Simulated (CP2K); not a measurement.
**CH7FSiSn (SMILES [F][SnH2][CH2][SiH3]): AM1**

Aim: the vertical ionisation energy of CH7FSiSn at AM1, from 2 runs. 

The calculation is run with CP2K 2026.2.

2 further runs of the same task are left out: 2 set aside as unsound or not needed.

### 1 The system as given

CH7FSiSn: 11 atoms, total charge 0, spin state singlet. As SMILES, `[F][SnH2][CH2][SiH3]`. The shape comes from GFN2-xTB, which is rough for such elements, and wasn't checked as a minimum. This is one conformer, not always the lowest.

Bond lengths: F1–Sn2 1.956 Å, Sn2–C3 2.164 Å, C3–Si4 1.907 Å, Sn2–H5 1.698 Å, Sn2–H6 1.706 Å, C3–H7 1.087 Å, C3–H8 1.088 Å, Si4–H9 1.457 Å, Si4–H10 1.465 Å, Si4–H11 1.465 Å. Some angles: F1–Sn2–C3 103.6°, Sn2–C3–Si4 114.1°, F1–Sn2–H5 100.6°, F1–Sn2–H6 100.6°, C3–Sn2–H5 119.6°, C3–Sn2–H6 119.0°, Sn2–C3–H7 107.4°, Sn2–C3–H8 105.7°, Si4–C3–H7 111.0°, Si4–C3–H8 110.7°.

### 2 A single-point energy at AM1

gas.inp reads:

```
&GLOBAL
   PROJECT_NAME gas
   RUN_TYPE ENERGY
   PRINT_LEVEL MEDIUM
&END GLOBAL

&FORCE_EVAL
   METHOD QUICKSTEP
   &DFT
      CHARGE 0
      MULTIPLICITY 1
      &QS
         METHOD AM1
         EPS_DEFAULT 1.0E-10
         &SE
            &COULOMB
               CUTOFF [angstrom] 50
               RC_RANGE [angstrom] 0
            &END COULOMB
            &EXCHANGE
               CUTOFF [angstrom] 50
               RC_RANGE [angstrom] 0
            &END EXCHANGE
         &END SE
      &END QS
      &POISSON
         PERIODIC NONE
         POISSON_SOLVER ANALYTIC
      &END POISSON
      &SCF
         SCF_GUESS ATOMIC
         EPS_SCF 1.0E-06
         MAX_SCF 100
         ADDED_MOS 4
         &DIAGONALIZATION
            ALGORITHM STANDARD
         &END DIAGONALIZATION
         &MIXING
            METHOD DIRECT_P_MIXING
            ALPHA 0.4
         &END MIXING
      &END SCF
      &PRINT
         &MOMENTS
            PERIODIC F
            REFERENCE COM
            MAX_MOMENT 1
         &END MOMENTS
         &MO ON
            ENERGIES T
            OCCUPATION_NUMBERS T
            NDIGITS 6
            &EACH
               QS_SCF 0
            &END EACH
            ADD_LAST NUMERIC
         &END MO
         &HIRSHFELD OFF
         &END HIRSHFELD
      &END PRINT
   &END DFT
   &SUBSYS
      &CELL
         ABC [angstrom] 11.5 13.5 12
         PERIODIC NONE
      &END CELL
      &COORD
         F     -1.974790     1.665890     0.257730
         Sn    -0.034430     1.645470     0.501210
         C      0.438610    -0.462420     0.633400
         Si    -0.034040    -1.464460    -0.918740
         H      0.459430     2.533130    -0.859630
         H      0.116640     2.617170     1.895560
         H      1.501940    -0.545160     0.842510
         H     -0.098330    -0.830030     1.505900
         H     -1.475410    -1.418230    -1.123030
         H      0.684810    -0.905190    -2.066200
         H      0.415580    -2.836150    -0.668690
      &END COORD
      &TOPOLOGY
         &CENTER_COORDINATES
         &END CENTER_COORDINATES
      &END TOPOLOGY
   &END SUBSYS
&END FORCE_EVAL
```

Started as:

```console
$ OMP_NUM_THREADS=1 cp2k.psmp -i gas.inp -o gas.out
```

Log, cut to the lines that bear on the results:

```text
CP2K| version string:                                       CP2K version 2026.2
[...]
 GLOBAL| Method name                                                        CP2K
[...]
 GLOBAL| Run type                                                         ENERGY
[...]
                             - Atoms:                                         11
[...]
                             - Spherical basis functions:                     23
[...]
 Number of electrons:                                                         26
[...]
     1 P_Mix/Diag. 0.40E+00    0.0     0.83175506       -27.2352678286 -2.72E+01
[...]
    16 DIIS/Diag.  0.29E-06    0.0     0.00000094       -32.1596389412 -3.51E-11
  *** SCF run converged in    16 steps ***
  Core-core repulsion energy [eV]:                           1401.78475978912707
  Core Hamiltonian energy [eV]:                             -1398.59336196326740
  Two-electron integral energy [eV]:                        -1756.59935548766111
  Electronic energy [eV]:                                   -2276.89303970709807
  Total energy [eV]:                                         -875.10827991797089
  Atomic reference energy [eV]:                               874.44811867516080
  Heat of formation [kcal/mol]:                               -15.22368112275646
[...]
 SE_DIPOLE| Moment [Debye]         -3.19994621       0.74807631      -0.52610073
 SE_DIPOLE| Derivative [a.u.]       0.00000000       0.00000000       0.00000000
 ENERGY| Total FORCE_EVAL ( QS ) energy [hartree]            -32.159638941226532
[...]
```

It took 1.1 s on 1 thread of Intel Xeon Platinum 8488C (Sapphire Rapids), shared host; peak memory 0.18 GiB.

### 3 The doublet cation

gas.inp reads:

```
&GLOBAL
    PROJECT gas
    RUN_TYPE ENERGY
    PRINT_LEVEL MEDIUM
&END GLOBAL
&FORCE_EVAL
    METHOD QS
    &DFT
        CHARGE 1
        MULTIPLICITY 2
        UKS T
        &QS
            METHOD AM1
            EPS_DEFAULT 1.0E-10
            &SE
                &COULOMB
                    CUTOFF [angstrom] 50
                    RC_RANGE [angstrom] 0
                &END COULOMB
                &EXCHANGE
                    CUTOFF [angstrom] 50
                    RC_RANGE [angstrom] 0
                &END EXCHANGE
            &END SE
        &END QS
        &POISSON
            PERIODIC NONE
            POISSON_SOLVER ANALYTIC
        &END POISSON
        &SCF
            SCF_GUESS ATOMIC
            EPS_SCF 1.0E-06
            MAX_SCF 100
            ADDED_MOS 8
            &DIAGONALIZATION
                ALGORITHM STANDARD
            &END DIAGONALIZATION
            &MIXING
                METHOD DIRECT_P_MIXING
                ALPHA 0.4
            &END MIXING
        &END SCF
        &PRINT
            &MOMENTS
                PERIODIC F
                REFERENCE COM
                MAX_MOMENT 1
            &END MOMENTS
            &MO ON
                ENERGIES T
                OCCUPATION_NUMBERS T
                NDIGITS 6
                &EACH
                    QS_SCF 0
                &END EACH
                ADD_LAST NUMERIC
            &END MO
            &HIRSHFELD OFF
            &END HIRSHFELD
        &END PRINT
    &END DFT
    &SUBSYS
        &CELL
            ABC 11.5 13.5 12
            PERIODIC NONE
        &END CELL
        &COORD
            F     -1.974790     1.665890     0.257730
            Sn    -0.034430     1.645470     0.501210
            C      0.438610    -0.462420     0.633400
            Si    -0.034040    -1.464460    -0.918740
            H      0.459430     2.533130    -0.859630
            H      0.116640     2.617170     1.895560
            H      1.501940    -0.545160     0.842510
            H     -0.098330    -0.830030     1.505900
            H     -1.475410    -1.418230    -1.123030
            H      0.684810    -0.905190    -2.066200
            H      0.415580    -2.836150    -0.668690
        &END COORD
        &TOPOLOGY
            &CENTER_COORDINATES
            &END CENTER_COORDINATES
        &END TOPOLOGY
    &END SUBSYS
&END FORCE_EVAL
```

Started as:

```console
$ OMP_NUM_THREADS=1 cp2k.psmp gas.inp > gas.out
```

Log, cut to the lines that bear on the results:

```text
CP2K| version string:                                       CP2K version 2026.2
[...]
 GLOBAL| Method name                                                        CP2K
[...]
 GLOBAL| Run type                                                         ENERGY
[...]
                             - Atoms:                                         11
[...]
                             - Spherical basis functions:                     23
[...]
 Number of electrons:                                                         13
[...]
     1 P_Mix/Diag. 0.40E+00    0.0     0.41558136       -26.8083190383 -2.68E+01
[...]
    45 DIIS/Diag.  0.37E-06    0.0     0.00000087       -31.7829542984 -1.45E-12
  *** SCF run converged in    45 steps ***
  Core-core repulsion energy [eV]:                           1401.78475978912707
  Core Hamiltonian energy [eV]:                             -1369.52570583043848
  Two-electron integral energy [eV]:                        -1794.23444693391866
  Electronic energy [eV]:                                   -2266.64292929739759
  Total energy [eV]:                                         -864.85816950827063
  Atomic reference energy [eV]:                               874.44811867516080
  Heat of formation [kcal/mol]:                               221.14949899018362
[...]
 SE_DIPOLE| Moment [Debye]         -4.02827806       3.36825886      -0.68924287
 SE_DIPOLE| Derivative [a.u.]       0.00000000       0.00000000       0.00000000
 ENERGY| Total FORCE_EVAL ( QS ) energy [hartree]            -31.782954298367748
[...]
```

Wall time 1.2 s (1 thread of Intel Xeon Platinum 8488C (Sapphire Rapids), shared host); peak memory 0.18 GiB.

### 4 What came out

At AM1:

| quantity | value |
| --- | --- |
| singlet CH7FSiSn: total energy | -32.15964 Eh |
| singlet CH7FSiSn: dipole moment | 3.33 D |
| singlet CH7FSiSn: HOMO energy | -10.75 eV |
| singlet CH7FSiSn: LUMO energy | -0.74 eV |
| singlet CH7FSiSn: HOMO–LUMO gap | 10.01 eV |
| singlet CH7FSiSn: heat of formation | -15.2 kcal/mol |
| doublet cation: total energy | -31.78295 Eh |
| doublet cation: HOMO energy (highest over α and β) | -16.15 eV |
| doublet cation: LUMO energy (lowest over α and β) | -9.76 eV |
| doublet cation: heat of formation | 221.1 kcal/mol |
| vertical ionisation energy (to the doublet cation) | 10.250 eV |

In words: Removing an electron at fixed nuclei costs 10.25 eV (236 kcal/mol).
